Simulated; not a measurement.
# B3LYP/def2-SVP run of C2H2Cl2Si (SMILES C#C[SiH](Cl)Cl)

Aim: the electronic atomisation energy of C2H2Cl2Si at B3LYP/def2-SVP, from 5 runs. 

The calculation is run with an electronic-structure code.

63 further runs of the same task are left out: 1 that didn't finish, 62 set aside as unsound or not needed.

## (1) The molecule

The species is C2H2Cl2Si (7 atoms), meant as a singlet with charge 0. As SMILES, `C#C[SiH](Cl)Cl`. Geometry: relaxed at PBE0-D4/def2-TZVP.

Bond lengths: C1–C2 1.205 Å, C2–Si3 1.807 Å, Si3–Cl4 2.037 Å, Si3–Cl5 2.037 Å, C1–H6 1.066 Å, Si3–H7 1.472 Å. Angles: C1–C2–Si3 179.1°, C2–Si3–Cl4 109.2°, C2–Si3–Cl5 109.2°, Cl4–Si3–Cl5 109.6°, C2–C1–H6 179.8°, C2–Si3–H7 111.4°, Cl4–Si3–H7 108.7°, Cl5–Si3–H7 108.7°.

## (2) The energy at B3LYP/def2-SVP

File run.yaml:

```yaml
crystal:
  periodic: [false, false, false]
  atoms:
    - {symbol: C, position_ang: [0.222100, -0.669300, 1.881600]}
    - {symbol: C, position_ang: [0.127700, -0.285200, 0.743200]}
    - {symbol: Si, position_ang: [0.012700, 0.282700, -0.968900]}
    - {symbol: Cl, position_ang: [-1.510600, -0.698400, -1.899200]}
    - {symbol: Cl, position_ang: [-0.353700, 2.286200, -0.986900]}
    - {symbol: H, position_ang: [0.302500, -1.008200, 2.889500]}
    - {symbol: H, position_ang: [1.260700, 0.024000, -1.705100]}
basis:
  gaussian: {orbitals: def2-SVP}
hamiltonian: {xc: {name: B3LYP}}
accuracy: high
output: {orbitals: {seedname: orbitals}}
```

Started as:

```bash
dft run run.yaml --threads 1 --pin off --max-ram 3480MiB --events-out events.jsonl --progress --plain --runs-dir runs
```

Output:

```text
Warning: RAYON_NUM_THREADS=1 ignored (pool sized by the plan → 1); use --threads N
Functional definition: B3LYP
  name "B3LYP"
  parameter a0 = 0.2
  parameter ax = 0.72
  parameter ac = 0.81
  exchange = (1 - a0 - ax)*slater_x + ax*b88_x + a0*exact_x
  correlation = (1 - ac)*vwn_rpa_c + ac*lyp_c
1847 factors; integrals over basis functions are off by at most 4.0e-9 eV
mean field evaluation 1: about -35015.5154 eV, gradient 3.8e1 eV
mean field evaluation 2: about -35014.4495 eV, gradient 4.3e1 eV
mean field evaluation 4: about -35019.4759 eV, gradient 5.6e0 eV
mean field evaluation 8: about -35019.7102 eV, gradient 3.8e-1 eV
mean field evaluation 16: about -35019.7106 eV, gradient 1.3e-5 eV
mean field -35019.71056751 eV, -1286.9506261437 hartree, gradient 4.3e-8 eV, S^2 0.000000; 0 other end points of the search recorded, 0 dependent functions left out
reference -35019.71060579 eV, -1286.9506275505 hartree; 31, 31 occupied and 61, 61 virtual orbitals, 1847 factors
Total energy: -35019.71060579 eV, -1286.9506275505 hartree
```

Run time: 8.7 s. Hardware: 1 thread of Arm Neoverse V2, shared host; peak memory 0.32 GiB.

## (3) The C atom at the same level

File input.yaml:

```yaml
crystal:
  periodic: [false, false, false]
  atoms:
    - {symbol: C, position_ang: [0.000000, 0.000000, 0.000000]}
basis:
  gaussian: {orbitals: def2-SVP}
total_charge: 0
magnetization: {spin_polarized: true, initial_magnetization: 2}
hamiltonian: {xc: {name: B3LYP}}
accuracy: high
```

Started as:

```bash
dft run input.yaml --threads 1 --pin off --max-ram 3480MiB --events-out events.jsonl --progress --plain --runs-dir runs
```

Output:

```text
Warning: RAYON_NUM_THREADS=1 ignored (pool sized by the plan → 1); use --threads N
[... 7 set-up lines as earlier in the session ...]
95 factors; integrals over basis functions are off by at most 1.9e-9 eV
mean field evaluation 1: about -1028.8860 eV, gradient 3.7e0 eV
mean field evaluation 2: about -1028.9613 eV, gradient 1.2e0 eV
mean field evaluation 4: about -1028.9725 eV, gradient 2.6e-1 eV
mean field evaluation 8: about -1028.9730 eV, gradient 1.2e-5 eV
mean field -1028.97299109 eV, -37.8140599597 hartree, gradient 2.5e-8 eV, S^2 2.002648; 0 other end points of the search recorded, 0 dependent functions left out
reference -1028.97301121 eV, -37.8140606989 hartree; 4, 2 occupied and 10, 12 virtual orbitals, 95 factors
Total energy: -1028.97301121 eV, -37.8140606989 hartree
```

Run time: 0.28 s. Hardware: 1 thread of Arm Neoverse V2, shared host.

## (4) The Cl atom, same level

File input.yaml:

```yaml
crystal:
  periodic: [false, false, false]
  atoms:
    - {symbol: Cl, position_ang: [0.000000, 0.000000, 0.000000]}
basis:
  gaussian:
    orbitals: def2-SVP
magnetization:
  spin_polarized: true
  initial_magnetization: 1
hamiltonian:
  xc: {name: B3LYP}
accuracy: high
```

Started as:

```bash
dft run input.yaml --threads 1 --pin off --max-ram 3480MiB --events-out events.jsonl --progress --plain --runs-dir runs
```

Output:

```text
Warning: RAYON_NUM_THREADS=1 ignored (pool sized by the plan → 1); use --threads N
[... 7 set-up lines as earlier in the session ...]
134 factors; integrals over basis functions are off by at most 2.6e-9 eV
mean field evaluation 1: about -12517.3456 eV, gradient 3.0e0 eV
mean field evaluation 2: about -12517.3957 eV, gradient 9.7e-1 eV
mean field evaluation 4: about -12517.4007 eV, gradient 3.0e-1 eV
mean field evaluation 8: about -12517.4011 eV, gradient 3.9e-4 eV
mean field evaluation 16: about -12517.4011 eV, gradient 4.8e-9 eV
mean field -12517.40105397 eV, -460.0060041342 hartree, gradient 4.8e-9 eV, S^2 0.751753; 0 other end points of the search recorded, 0 dependent functions left out
reference -12517.40106955 eV, -460.0060047067 hartree; 9, 8 occupied and 9, 10 virtual orbitals, 134 factors
Total energy: -12517.40106955 eV, -460.0060047067 hartree
```

Run time: 0.76 s. Hardware: 1 thread of Arm Neoverse V2, shared host.

## (5) The H atom at the same level

File molecule.yaml:

```yaml
crystal:
  periodic: [false, false, false]
  atoms:
    - {symbol: H, position_ang: [0.000000, 0.000000, 0.000000]}
basis:
  gaussian:
    orbitals: def2-SVP
hamiltonian:
  xc: {name: B3LYP}
magnetization:
  spin_polarized: true
  initial_magnetization: 1
accuracy: high
```

Run the same way, it converges to -0.50126 Eh (log not shown).

## (6) The Si atom

File input.yaml:

```yaml
basis:
  gaussian:
    orbitals: def2-SVP
crystal:
  periodic: [false, false, false]
  atoms:
    - {symbol: Si, position_ang: [0.000000, 0.000000, 0.000000]}
magnetization:
  spin_polarized: true
  initial_magnetization: 2
hamiltonian:
  xc: {name: B3LYP}
accuracy: high
```

Run the same way, it converges to -289.29368 Eh (log not shown).

## (7) Summary of results

At B3LYP/def2-SVP:

| quantity | value |
| --- | --- |
| molecule: total energy | -1286.95063 Eh |
| molecule: HOMO energy | -8.37 eV |
| molecule: LUMO energy | -0.77 eV |
| molecule: HOMO–LUMO gap | 7.60 eV |
| C atom: total energy | -37.81406 Eh |
| C atom: ⟨S²⟩ | 2.003 |
| Cl atom: total energy | -460.00600 Eh |
| Cl atom: ⟨S²⟩ | 0.752 |
| H atom: total energy | -0.50126 Eh |
| H atom: ⟨S²⟩ | 0.750 |
| Si atom: total energy | -289.29368 Eh |
| Si atom: ⟨S²⟩ | 2.003 |
| electronic atomisation energy | 27.600 eV |

Taking the molecule apart into free atoms costs 27.60 eV (636 kcal/mol), before zero-point energy and without spin-orbit coupling.
